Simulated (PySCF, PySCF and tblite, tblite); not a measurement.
# Cl₂F₃HSSi₂: conformers and averaged spectra, part 3 of 4

PySCF and tblite. Atoms count from 0.

### 10 Single-point energy, conformer 3: B3LYP/def2-SVP in water

Job settings and geometry (Å):

```
{"job": {"xc": "B3LYP", "basis": "def2-SVP", "solvent": "water", "kind": "sp"}, "charge": 0, "multiplicity": 1}
F      2.889188     1.110677     0.100052
Si     1.586842     0.201917     0.291152
Cl     1.947779    -1.576334    -0.517773
S      0.071872     1.308237    -0.769695
Si    -1.579971    -0.011242    -0.634223
F     -2.895110     0.875882    -0.726109
F     -1.677621    -0.572880     0.860022
Cl    -1.653555    -1.518058    -1.907270
H      1.324138     0.187795     1.708749
```

Standard output:

```text
coarse grid: 12000 points
cycle   1  E = -2196.8712265646  dE =  1.029e+00  |g| = 9.978e-01  |ddm| = 3.363e+00
cycle   2  E = -2196.6148583793  dE =  2.564e-01  |g| = 1.604e+00  |ddm| = 2.080e+00
cycle   3  E = -2197.0544440136  dE = -4.396e-01  |g| = 9.152e-02  |ddm| = 1.255e+00
cycle   4  E = -2197.0561556779  dE = -1.712e-03  |g| = 3.403e-02  |ddm| = 1.456e-01
cycle   5  E = -2197.0564293809  dE = -2.737e-04  |g| = 7.283e-03  |ddm| = 4.105e-02
cycle   6  E = -2197.0564400597  dE = -1.068e-05  |g| = 2.183e-03  |ddm| = 7.144e-03
cycle   7  E = -2197.0564408124  dE = -7.527e-07  |g| = 5.643e-04  |ddm| = 1.992e-03
final grid: 99280 points
cycle   8  E = -2197.2858355887  dE = -1.131e-05  |g| = 3.832e-03  |ddm| = 1.445e-02
cycle   9  E = -2197.2858343777  dE =  1.211e-06  |g| = 4.732e-03  |ddm| = 7.665e-03
cycle  10  E = -2197.2858383850  dE = -4.007e-06  |g| = 5.941e-04  |ddm| = 4.105e-03
cycle  11  E = -2197.2858384529  dE = -6.787e-08  |g| = 7.794e-05  |ddm| = 6.122e-04
cycle  12  E = -2197.2858384541  dE = -1.234e-09  |g| = 2.384e-05  |ddm| = 1.092e-04
cycle  13  E = -2197.2858384543  dE = -1.419e-10  |g| = 5.584e-06  |ddm| = 2.952e-05
converged SCF energy = -2197.2858384543
```

Wall time 5.7 s (1 thread of Intel Xeon Platinum 8488C, shared host); peak memory 0.62 GiB.

In short: HOMO -8.04 eV, LUMO -0.38 eV; dipole 1.42 D.

### 11 Shieldings, conformer 4: WP04/pcSseg-1 in water

Job settings and geometry (Å):

```
{"job": {"xc": "WP04", "basis": "pcSseg-1", "solvent": "water", "kind": "nmr", "pop": false}, "charge": 0, "multiplicity": 1}
F     -1.772047     0.343136     1.117849
Si    -1.614247     0.129023    -0.463209
Cl    -3.269965    -0.708631    -1.146534
S      0.002325    -1.277467    -0.749523
Si     1.622123    -0.210338     0.103483
F      1.292554     0.255009     1.592206
F      1.714975     1.224135    -0.597748
Cl     3.329884    -1.180917     0.019316
H     -1.292039     1.432043    -0.988754
```

Standard output:

```text
coarse grid: 12000 points
cycle   1  E = -2221.0828438581  dE =  1.098e+00  |g| = 1.502e+00  |ddm| = 3.204e+00
cycle   2  E = -2220.5122515847  dE =  5.706e-01  |g| = 2.446e+00  |ddm| = 2.485e+00
cycle   3  E = -2221.4162931796  dE = -9.040e-01  |g| = 2.086e-01  |ddm| = 1.627e+00
cycle   4  E = -2221.4236212699  dE = -7.328e-03  |g| = 6.887e-02  |ddm| = 2.530e-01
cycle   5  E = -2221.4245205649  dE = -8.993e-04  |g| = 1.756e-02  |ddm| = 7.790e-02
cycle   6  E = -2221.4245750094  dE = -5.444e-05  |g| = 5.554e-03  |ddm| = 1.742e-02
cycle   7  E = -2221.4245789627  dE = -3.953e-06  |g| = 1.738e-03  |ddm| = 3.823e-03
final grid: 99280 points
cycle   8  E = -2221.4894061840  dE = -3.651e-05  |g| = 4.314e-03  |ddm| = 1.423e-02
cycle   9  E = -2221.4894035869  dE =  2.597e-06  |g| = 6.074e-03  |ddm| = 5.815e-03
cycle  10  E = -2221.4894086871  dE = -5.100e-06  |g| = 5.169e-04  |ddm| = 3.351e-03
cycle  11  E = -2221.4894087183  dE = -3.117e-08  |g| = 1.596e-04  |ddm| = 4.541e-04
cycle  12  E = -2221.4894087227  dE = -4.442e-09  |g| = 3.406e-05  |ddm| = 1.752e-04
cycle  13  E = -2221.4894087230  dE = -2.556e-10  |g| = 1.007e-05  |ddm| = 4.174e-05
converged SCF energy = -2221.4894087230

GIAO shielding tensors (ppm)
atom      isotropic    diamagn.    paramagn.     s11        s22        s33       span
  0 F      312.505     474.690    -162.184    266.887    315.400    355.229     88.342
  1 Si     336.148     879.782    -543.634    325.477    335.274    347.694     22.217
  2 Cl     876.385    1151.342    -274.957    747.655    874.788   1006.712    259.057
  3 S      596.248    1064.657    -468.409    504.350    536.128    748.265    243.915
  4 Si     369.803     879.878    -510.075    340.400    344.785    424.223     83.822
  5 F      295.705     474.295    -178.590    248.605    265.420    373.091    124.487
  6 F      298.421     473.982    -175.562    247.038    274.043    374.181    127.143
  7 Cl     863.531    1151.085    -287.554    767.446    770.937   1052.209    284.763
  8 H       26.500      29.382      -2.882     21.863     25.683     31.954     10.091
```

Run time: 18 s. Hardware: 1 thread of Intel Xeon Platinum 8488C, shared host; peak memory 0.85 GiB.

This run: HOMO -9.65 eV, LUMO -2.69 eV; dipole 2.09 D.

### 12 Single-point energy, conformer 4: B3LYP/def2-SVP in water

The job, as its differences from that of step 11:

```diff
@@ -1,2 +1,2 @@
-{"job": {"xc": "WP04", "basis": "pcSseg-1", "solvent": "water", "kind": "nmr", "pop": false}, "charge": 0, "multiplicity": 1}
+{"job": {"xc": "B3LYP", "basis": "def2-SVP", "solvent": "water", "kind": "sp"}, "charge": 0, "multiplicity": 1}
 F     -1.772047     0.343136     1.117849
```

Standard output:

```text
coarse grid: 12000 points
cycle   1  E = -2196.8766188093  dE =  1.027e+00  |g| = 9.953e-01  |ddm| = 3.365e+00
cycle   2  E = -2196.6367523301  dE =  2.399e-01  |g| = 1.580e+00  |ddm| = 2.041e+00
cycle   3  E = -2197.0568767994  dE = -4.201e-01  |g| = 9.546e-02  |ddm| = 1.219e+00
cycle   4  E = -2197.0588415334  dE = -1.965e-03  |g| = 3.311e-02  |ddm| = 1.520e-01
cycle   5  E = -2197.0591042112  dE = -2.627e-04  |g| = 6.948e-03  |ddm| = 3.919e-02
cycle   6  E = -2197.0591125922  dE = -8.381e-06  |g| = 2.372e-03  |ddm| = 6.793e-03
final grid: 99280 points
cycle   7  E = -2197.2862840747  dE = -9.261e-06  |g| = 4.710e-03  |ddm| = 1.367e-02
cycle   8  E = -2197.2862801917  dE =  3.883e-06  |g| = 6.775e-03  |ddm| = 9.366e-03
cycle   9  E = -2197.2862882650  dE = -8.073e-06  |g| = 4.710e-04  |ddm| = 5.269e-03
cycle  10  E = -2197.2862883150  dE = -4.991e-08  |g| = 7.222e-05  |ddm| = 6.081e-04
cycle  11  E = -2197.2862883162  dE = -1.225e-09  |g| = 1.660e-05  |ddm| = 9.717e-05
cycle  12  E = -2197.2862883162  dE = -6.821e-11  |g| = 3.274e-06  |ddm| = 2.245e-05
converged SCF energy = -2197.2862883162
```

Wall time 6.5 s (1 thread of Intel Xeon Platinum 8488C, shared host); peak memory 0.62 GiB.

Key values: HOMO -8.10 eV, LUMO -0.52 eV; dipole 1.88 D.

### 13 Shieldings, conformer 5: WP04/pcSseg-1 in water

Job settings and geometry (Å):

```
{"job": {"xc": "WP04", "basis": "pcSseg-1", "solvent": "water", "kind": "nmr", "pop": false}, "charge": 0, "multiplicity": 1}
F     -1.555963    -0.872347     1.125496
Si    -1.540590    -0.631395    -0.463684
Cl    -0.779242    -2.262193    -1.288269
S     -0.375687     1.153235    -0.804921
Si     1.388097     0.791163     0.314727
F      2.470151     1.816011    -0.239401
F      2.028059    -0.604652    -0.125745
Cl     1.262264     0.878196     2.282421
H     -2.883526    -0.262026    -0.825804
```

Standard output:

```text
coarse grid: 12000 points
cycle   1  E = -2221.0793860373  dE =  1.093e+00  |g| = 1.503e+00  |ddm| = 3.211e+00
cycle   2  E = -2220.4983612501  dE =  5.810e-01  |g| = 2.459e+00  |ddm| = 2.492e+00
cycle   3  E = -2221.4146595508  dE = -9.163e-01  |g| = 2.089e-01  |ddm| = 1.631e+00
cycle   4  E = -2221.4220520102  dE = -7.392e-03  |g| = 6.660e-02  |ddm| = 2.506e-01
cycle   5  E = -2221.4228833201  dE = -8.313e-04  |g| = 1.797e-02  |ddm| = 7.754e-02
cycle   6  E = -2221.4229470357  dE = -6.372e-05  |g| = 5.203e-03  |ddm| = 1.936e-02
cycle   7  E = -2221.4229506001  dE = -3.564e-06  |g| = 1.804e-03  |ddm| = 3.485e-03
final grid: 99280 points
cycle   8  E = -2221.4883684413  dE = -3.496e-05  |g| = 4.438e-03  |ddm| = 1.549e-02
cycle   9  E = -2221.4883655848  dE =  2.857e-06  |g| = 6.335e-03  |ddm| = 5.972e-03
cycle  10  E = -2221.4883711144  dE = -5.530e-06  |g| = 5.000e-04  |ddm| = 3.451e-03
cycle  11  E = -2221.4883711445  dE = -3.005e-08  |g| = 1.595e-04  |ddm| = 4.614e-04
cycle  12  E = -2221.4883711488  dE = -4.288e-09  |g| = 3.440e-05  |ddm| = 1.734e-04
cycle  13  E = -2221.4883711490  dE = -2.592e-10  |g| = 1.096e-05  |ddm| = 4.524e-05
converged SCF energy = -2221.4883711490

GIAO shielding tensors (ppm)
atom      isotropic    diamagn.    paramagn.     s11        s22        s33       span
  0 F      316.420     475.573    -159.153    258.509    326.291    364.460    105.951
  1 Si     337.290     880.096    -542.806    308.931    340.183    362.757     53.826
  2 Cl     850.949    1153.028    -302.079    715.634    842.295    994.919    279.285
  3 S      584.365    1064.952    -480.586    492.460    555.833    704.803    212.343
  4 Si     370.809     879.228    -508.419    328.755    360.350    423.323     94.568
  5 F      301.389     470.084    -168.695    257.567    268.873    377.729    120.162
  6 F      291.587     474.360    -182.773    248.267    255.261    371.233    122.966
  7 Cl     839.180    1152.774    -313.593    732.112    744.091   1041.337    309.225
  8 H       26.671      27.254      -0.583     22.275     23.898     33.842     11.567
```

It took 20 s on 1 thread of Intel Xeon Platinum 8488C, shared host; peak memory 0.85 GiB.

In short: HOMO -9.59 eV, LUMO -2.58 eV; dipole 2.90 D.

### 14 Single-point energy, conformer 5: B3LYP/def2-SVP in water

The job, as its differences from that of step 13:

```diff
@@ -1,2 +1,2 @@
-{"job": {"xc": "WP04", "basis": "pcSseg-1", "solvent": "water", "kind": "nmr", "pop": false}, "charge": 0, "multiplicity": 1}
+{"job": {"xc": "B3LYP", "basis": "def2-SVP", "solvent": "water", "kind": "sp"}, "charge": 0, "multiplicity": 1}
 F     -1.555963    -0.872347     1.125496
```

Standard output:

```text
coarse grid: 12000 points
cycle   1  E = -2196.8737253538  dE =  1.022e+00  |g| = 9.967e-01  |ddm| = 3.364e+00
cycle   2  E = -2196.6275046933  dE =  2.462e-01  |g| = 1.590e+00  |ddm| = 2.051e+00
cycle   3  E = -2197.0554971001  dE = -4.280e-01  |g| = 9.336e-02  |ddm| = 1.228e+00
cycle   4  E = -2197.0573511304  dE = -1.854e-03  |g| = 3.322e-02  |ddm| = 1.495e-01
cycle   5  E = -2197.0576212558  dE = -2.701e-04  |g| = 7.055e-03  |ddm| = 4.093e-02
cycle   6  E = -2197.0576311897  dE = -9.934e-06  |g| = 2.261e-03  |ddm| = 7.041e-03
final grid: 99280 points
cycle   7  E = -2197.2861288949  dE = -8.400e-06  |g| = 5.016e-03  |ddm| = 1.487e-02
cycle   8  E = -2197.2861246202  dE =  4.275e-06  |g| = 7.196e-03  |ddm| = 9.482e-03
cycle   9  E = -2197.2861333905  dE = -8.770e-06  |g| = 4.998e-04  |ddm| = 5.414e-03
cycle  10  E = -2197.2861334442  dE = -5.368e-08  |g| = 8.223e-05  |ddm| = 6.466e-04
cycle  11  E = -2197.2861334458  dE = -1.618e-09  |g| = 2.038e-05  |ddm| = 1.156e-04
cycle  12  E = -2197.2861334459  dE = -1.173e-10  |g| = 3.207e-06  |ddm| = 2.752e-05
converged SCF energy = -2197.2861334459
```

Run time: 5.7 s. Hardware: 1 thread of Intel Xeon Platinum 8488C, shared host; peak memory 0.62 GiB.

This run: HOMO -8.02 eV, LUMO -0.46 eV; dipole 2.43 D.

### 15 Shieldings, conformer 6: WP04/pcSseg-1 in water

Job settings and geometry (Å):

```
{"job": {"xc": "WP04", "basis": "pcSseg-1", "solvent": "water", "kind": "nmr", "pop": false}, "charge": 0, "multiplicity": 1}
F      1.056840     0.170685    -1.949404
Si     1.601965    -0.388605    -0.549376
Cl     1.183723    -2.321399    -0.473323
S      0.665133     0.776232     1.015471
Si    -1.404445     0.497280     0.660527
F     -1.757726    -1.060348     0.709264
F     -1.776469     0.803784    -0.859667
Cl    -2.540491     1.525479     1.896553
H      2.985031     0.002885    -0.475224
```

Standard output:

```text
coarse grid: 12000 points
cycle   1  E = -2221.0815079398  dE =  1.092e+00  |g| = 1.502e+00  |ddm| = 3.209e+00
cycle   2  E = -2220.5166835192  dE =  5.648e-01  |g| = 2.441e+00  |ddm| = 2.480e+00
cycle   3  E = -2221.4151042026  dE = -8.984e-01  |g| = 2.098e-01  |ddm| = 1.621e+00
cycle   4  E = -2221.4225918382  dE = -7.488e-03  |g| = 6.770e-02  |ddm| = 2.521e-01
cycle   5  E = -2221.4234583907  dE = -8.666e-04  |g| = 1.753e-02  |ddm| = 7.649e-02
cycle   6  E = -2221.4235139737  dE = -5.558e-05  |g| = 5.349e-03  |ddm| = 1.783e-02
cycle   7  E = -2221.4235176367  dE = -3.663e-06  |g| = 1.743e-03  |ddm| = 3.595e-03
final grid: 99280 points
cycle   8  E = -2221.4888717104  dE = -3.686e-05  |g| = 4.235e-03  |ddm| = 1.514e-02
cycle   9  E = -2221.4888693996  dE =  2.311e-06  |g| = 5.868e-03  |ddm| = 5.985e-03
cycle  10  E = -2221.4888742042  dE = -4.805e-06  |g| = 5.419e-04  |ddm| = 3.357e-03
cycle  11  E = -2221.4888742411  dE = -3.693e-08  |g| = 1.820e-04  |ddm| = 5.136e-04
cycle  12  E = -2221.4888742468  dE = -5.644e-09  |g| = 3.432e-05  |ddm| = 1.923e-04
cycle  13  E = -2221.4888742470  dE = -2.810e-10  |g| = 9.959e-06  |ddm| = 4.602e-05
converged SCF energy = -2221.4888742470

GIAO shielding tensors (ppm)
atom      isotropic    diamagn.    paramagn.     s11        s22        s33       span
  0 F      315.581     474.440    -158.859    256.105    326.068    364.571    108.466
  1 Si     339.450     879.829    -540.379    314.212    340.798    363.340     49.128
  2 Cl     854.386    1153.043    -298.657    719.683    846.625    996.852    277.169
  3 S      590.373    1064.947    -474.574    477.398    545.759    747.963    270.564
  4 Si     369.672     879.922    -510.249    341.694    343.767    423.556     81.862
  5 F      294.442     474.300    -179.858    248.281    264.556    370.489    122.208
  6 F      295.340     474.145    -178.805    249.254    262.994    373.771    124.517
  7 Cl     861.568    1151.196    -289.628    763.672    769.546   1051.486    287.815
  8 H       26.733      27.173      -0.440     22.425     23.926     33.848     11.423
```

It took 21 s on 1 thread of Intel Xeon Platinum 8488C, shared host; peak memory 0.85 GiB.

In short: HOMO -9.63 eV, LUMO -2.53 eV; dipole 2.89 D.

### 16 Single-point energy, conformer 6: B3LYP/def2-SVP in water

The job, as its differences from that of step 15:

```diff
@@ -1,2 +1,2 @@
-{"job": {"xc": "WP04", "basis": "pcSseg-1", "solvent": "water", "kind": "nmr", "pop": false}, "charge": 0, "multiplicity": 1}
+{"job": {"xc": "B3LYP", "basis": "def2-SVP", "solvent": "water", "kind": "sp"}, "charge": 0, "multiplicity": 1}
 F      1.056840     0.170685    -1.949404
```

Standard output:

```text
coarse grid: 12000 points
cycle   1  E = -2196.8758439313  dE =  1.021e+00  |g| = 9.954e-01  |ddm| = 3.365e+00
cycle   2  E = -2196.6377335421  dE =  2.381e-01  |g| = 1.577e+00  |ddm| = 2.033e+00
cycle   3  E = -2197.0562796000  dE = -4.185e-01  |g| = 9.566e-02  |ddm| = 1.213e+00
cycle   4  E = -2197.0582661513  dE = -1.987e-03  |g| = 3.273e-02  |ddm| = 1.510e-01
cycle   5  E = -2197.0585232173  dE = -2.571e-04  |g| = 6.946e-03  |ddm| = 3.868e-02
cycle   6  E = -2197.0585319024  dE = -8.685e-06  |g| = 2.301e-03  |ddm| = 6.751e-03
final grid: 99280 points
cycle   7  E = -2197.2865155807  dE = -9.134e-06  |g| = 4.834e-03  |ddm| = 1.346e-02
cycle   8  E = -2197.2865118236  dE =  3.757e-06  |g| = 6.821e-03  |ddm| = 9.485e-03
cycle   9  E = -2197.2865199104  dE = -8.087e-06  |g| = 5.265e-04  |ddm| = 5.314e-03
cycle  10  E = -2197.2865199694  dE = -5.901e-08  |g| = 8.101e-05  |ddm| = 6.592e-04
cycle  11  E = -2197.2865199709  dE = -1.516e-09  |g| = 1.966e-05  |ddm| = 1.103e-04
cycle  12  E = -2197.2865199710  dE = -1.050e-10  |g| = 3.347e-06  |ddm| = 2.602e-05
converged SCF energy = -2197.2865199710
```

Run time: 6.9 s. Hardware: 1 thread of Intel Xeon Platinum 8488C, shared host; peak memory 0.63 GiB.

In short: HOMO -8.07 eV, LUMO -0.36 eV; dipole 2.40 D.

### 17 Shieldings, conformer 7: WP04/pcSseg-1 in water

Job settings and geometry (Å):

```
{"job": {"xc": "WP04", "basis": "pcSseg-1", "solvent": "water", "kind": "nmr", "pop": false}, "charge": 0, "multiplicity": 1}
F     -1.489275    -1.048742    -0.940409
Si    -1.660412    -0.221450     0.424362
Cl    -2.301398     1.584470    -0.086446
S      0.257156    -0.181402     1.413392
Si     1.616087     0.142633    -0.180320
F      1.763183    -1.181077    -1.056362
F      3.052737     0.233330     0.494134
Cl     1.288233     1.690932    -1.365518
H     -2.512750    -1.012701     1.271987
```

Standard output:

```text
coarse grid: 12000 points
cycle   1  E = -2221.0795486003  dE =  1.093e+00  |g| = 1.503e+00  |ddm| = 3.211e+00
cycle   2  E = -2220.4975334621  dE =  5.820e-01  |g| = 2.459e+00  |ddm| = 2.506e+00
cycle   3  E = -2221.4151324405  dE = -9.176e-01  |g| = 2.079e-01  |ddm| = 1.643e+00
cycle   4  E = -2221.4224402492  dE = -7.308e-03  |g| = 6.624e-02  |ddm| = 2.482e-01
cycle   5  E = -2221.4232529416  dE = -8.127e-04  |g| = 1.839e-02  |ddm| = 7.674e-02
cycle   6  E = -2221.4233191721  dE = -6.623e-05  |g| = 5.346e-03  |ddm| = 1.944e-02
cycle   7  E = -2221.4233229349  dE = -3.763e-06  |g| = 1.797e-03  |ddm| = 3.578e-03
final grid: 99280 points
cycle   8  E = -2221.4887858697  dE = -4.121e-05  |g| = 4.225e-03  |ddm| = 1.411e-02
cycle   9  E = -2221.4887833923  dE =  2.477e-06  |g| = 5.932e-03  |ddm| = 6.027e-03
cycle  10  E = -2221.4887883545  dE = -4.962e-06  |g| = 5.123e-04  |ddm| = 3.426e-03
cycle  11  E = -2221.4887883865  dE = -3.200e-08  |g| = 1.750e-04  |ddm| = 4.734e-04
cycle  12  E = -2221.4887883916  dE = -5.135e-09  |g| = 3.398e-05  |ddm| = 1.822e-04
cycle  13  E = -2221.4887883919  dE = -2.565e-10  |g| = 1.115e-05  |ddm| = 4.440e-05
converged SCF energy = -2221.4887883919

GIAO shielding tensors (ppm)
atom      isotropic    diamagn.    paramagn.     s11        s22        s33       span
  0 F      317.606     475.611    -158.005    261.584    326.635    364.599    103.015
  1 Si     336.804     880.094    -543.290    310.058    340.353    360.001     49.943
  2 Cl     850.696    1152.965    -302.269    712.741    848.360    990.988    278.247
  3 S      584.613    1064.901    -480.287    514.252    547.907    691.680    177.428
  4 Si     372.193     878.999    -506.806    337.712    358.284    420.585     82.873
  5 F      291.234     473.066    -181.832    247.708    255.101    370.891    123.182
  6 F      303.706     469.979    -166.273    260.177    271.612    379.329    119.152
  7 Cl     839.471    1153.412    -313.942    736.843    743.150   1038.419    301.576
  8 H       26.635      27.276      -0.642     22.276     23.751     33.877     11.601
```

Wall time 22 s (1 thread of Intel Xeon Platinum 8488C, shared host); peak memory 0.85 GiB.

In short: HOMO -9.61 eV, LUMO -2.49 eV; dipole 3.35 D.

### 18 Single-point energy, conformer 7: B3LYP/def2-SVP in water

The job, as its differences from that of step 17:

```diff
@@ -1,2 +1,2 @@
-{"job": {"xc": "WP04", "basis": "pcSseg-1", "solvent": "water", "kind": "nmr", "pop": false}, "charge": 0, "multiplicity": 1}
+{"job": {"xc": "B3LYP", "basis": "def2-SVP", "solvent": "water", "kind": "sp"}, "charge": 0, "multiplicity": 1}
 F     -1.489275    -1.048742    -0.940409
```

Standard output:

```text
coarse grid: 12000 points
cycle   1  E = -2196.8751658743  dE =  1.022e+00  |g| = 9.963e-01  |ddm| = 3.365e+00
cycle   2  E = -2196.6282787765  dE =  2.469e-01  |g| = 1.590e+00  |ddm| = 2.061e+00
cycle   3  E = -2197.0571029661  dE = -4.288e-01  |g| = 9.253e-02  |ddm| = 1.236e+00
cycle   4  E = -2197.0589131747  dE = -1.810e-03  |g| = 3.328e-02  |ddm| = 1.477e-01
cycle   5  E = -2197.0591816787  dE = -2.685e-04  |g| = 7.396e-03  |ddm| = 4.079e-02
cycle   6  E = -2197.0591925428  dE = -1.086e-05  |g| = 2.285e-03  |ddm| = 7.286e-03
cycle   7  E = -2197.0591933568  dE = -8.140e-07  |g| = 5.402e-04  |ddm| = 1.970e-03
final grid: 99280 points
cycle   8  E = -2197.2870888498  dE = -1.171e-05  |g| = 3.461e-03  |ddm| = 1.294e-02
cycle   9  E = -2197.2870875166  dE =  1.333e-06  |g| = 4.507e-03  |ddm| = 6.789e-03
cycle  10  E = -2197.2870910939  dE = -3.577e-06  |g| = 4.648e-04  |ddm| = 3.701e-03
cycle  11  E = -2197.2870911362  dE = -4.236e-08  |g| = 7.296e-05  |ddm| = 5.248e-04
cycle  12  E = -2197.2870911373  dE = -1.056e-09  |g| = 2.441e-05  |ddm| = 1.023e-04
cycle  13  E = -2197.2870911374  dE = -1.437e-10  |g| = 6.539e-06  |ddm| = 2.855e-05
converged SCF energy = -2197.2870911374
```

Wall time 7 s (1 thread of Intel Xeon Platinum 8488C, shared host); peak memory 0.62 GiB.

Key values: HOMO -8.05 eV, LUMO -0.22 eV; dipole 2.99 D.

### 19 Shieldings, conformer 8: WP04/pcSseg-1 in water

Job settings and geometry (Å):

```
{"job": {"xc": "WP04", "basis": "pcSseg-1", "solvent": "water", "kind": "nmr", "pop": false}, "charge": 0, "multiplicity": 1}
F      1.369449     0.663606     1.258072
Si     1.679551    -0.159200    -0.085718
Cl     3.309018     0.579033    -0.920086
S      0.006309     0.126902    -1.417401
Si    -1.645764     0.097207    -0.089566
F     -2.937810     0.209582    -1.008135
F     -1.730221     1.458608     0.733314
Cl    -1.782341    -1.437592     1.148808
H      1.745370    -1.532152     0.355532
```

Standard output:

```text
coarse grid: 12000 points
cycle   1  E = -2221.0812911536  dE =  1.099e+00  |g| = 1.501e+00  |ddm| = 3.208e+00
cycle   2  E = -2220.5013152047  dE =  5.800e-01  |g| = 2.455e+00  |ddm| = 2.493e+00
cycle   3  E = -2221.4153121820  dE = -9.140e-01  |g| = 2.067e-01  |ddm| = 1.634e+00
cycle   4  E = -2221.4224841523  dE = -7.172e-03  |g| = 6.710e-02  |ddm| = 2.487e-01
cycle   5  E = -2221.4233232545  dE = -8.391e-04  |g| = 1.828e-02  |ddm| = 7.741e-02
cycle   6  E = -2221.4233867693  dE = -6.351e-05  |g| = 5.555e-03  |ddm| = 1.874e-02
cycle   7  E = -2221.4233907656  dE = -3.996e-06  |g| = 1.784e-03  |ddm| = 3.730e-03
final grid: 99280 points
cycle   8  E = -2221.4891624322  dE = -3.840e-05  |g| = 4.440e-03  |ddm| = 1.524e-02
cycle   9  E = -2221.4891595875  dE =  2.845e-06  |g| = 6.346e-03  |ddm| = 5.895e-03
cycle  10  E = -2221.4891650736  dE = -5.486e-06  |g| = 5.041e-04  |ddm| = 3.409e-03
cycle  11  E = -2221.4891651050  dE = -3.135e-08  |g| = 1.507e-04  |ddm| = 4.518e-04
cycle  12  E = -2221.4891651088  dE = -3.777e-09  |g| = 3.635e-05  |ddm| = 1.597e-04
cycle  13  E = -2221.4891651090  dE = -2.397e-10  |g| = 1.311e-05  |ddm| = 4.028e-05
converged SCF energy = -2221.4891651090

GIAO shielding tensors (ppm)
atom      isotropic    diamagn.    paramagn.     s11        s22        s33       span
  0 F      315.405     475.905    -160.499    264.822    321.807    359.587     94.765
  1 Si     335.867     880.042    -544.175    325.617    332.125    349.859     24.242
  2 Cl     870.951    1151.494    -280.543    745.455    864.247   1003.151    257.696
  3 S      591.944    1064.824    -472.880    525.778    544.966    705.088    179.311
  4 Si     373.945     878.904    -504.959    339.825    360.387    421.623     81.798
  5 F      304.128     469.859    -165.731    261.235    270.979    380.169    118.933
  6 F      292.182     472.999    -180.817    248.826    255.600    372.120    123.294
  7 Cl     844.832    1153.144    -308.311    740.665    750.577   1043.255    302.590
  8 H       26.541      29.106      -2.565     22.038     25.500     32.085     10.047
```

Wall time 22 s (1 thread of Intel Xeon Platinum 8488C, shared host); peak memory 0.81 GiB.

Key values: HOMO -9.62 eV, LUMO -2.56 eV; dipole 3.56 D.

(Continued in part 4 of 4.)
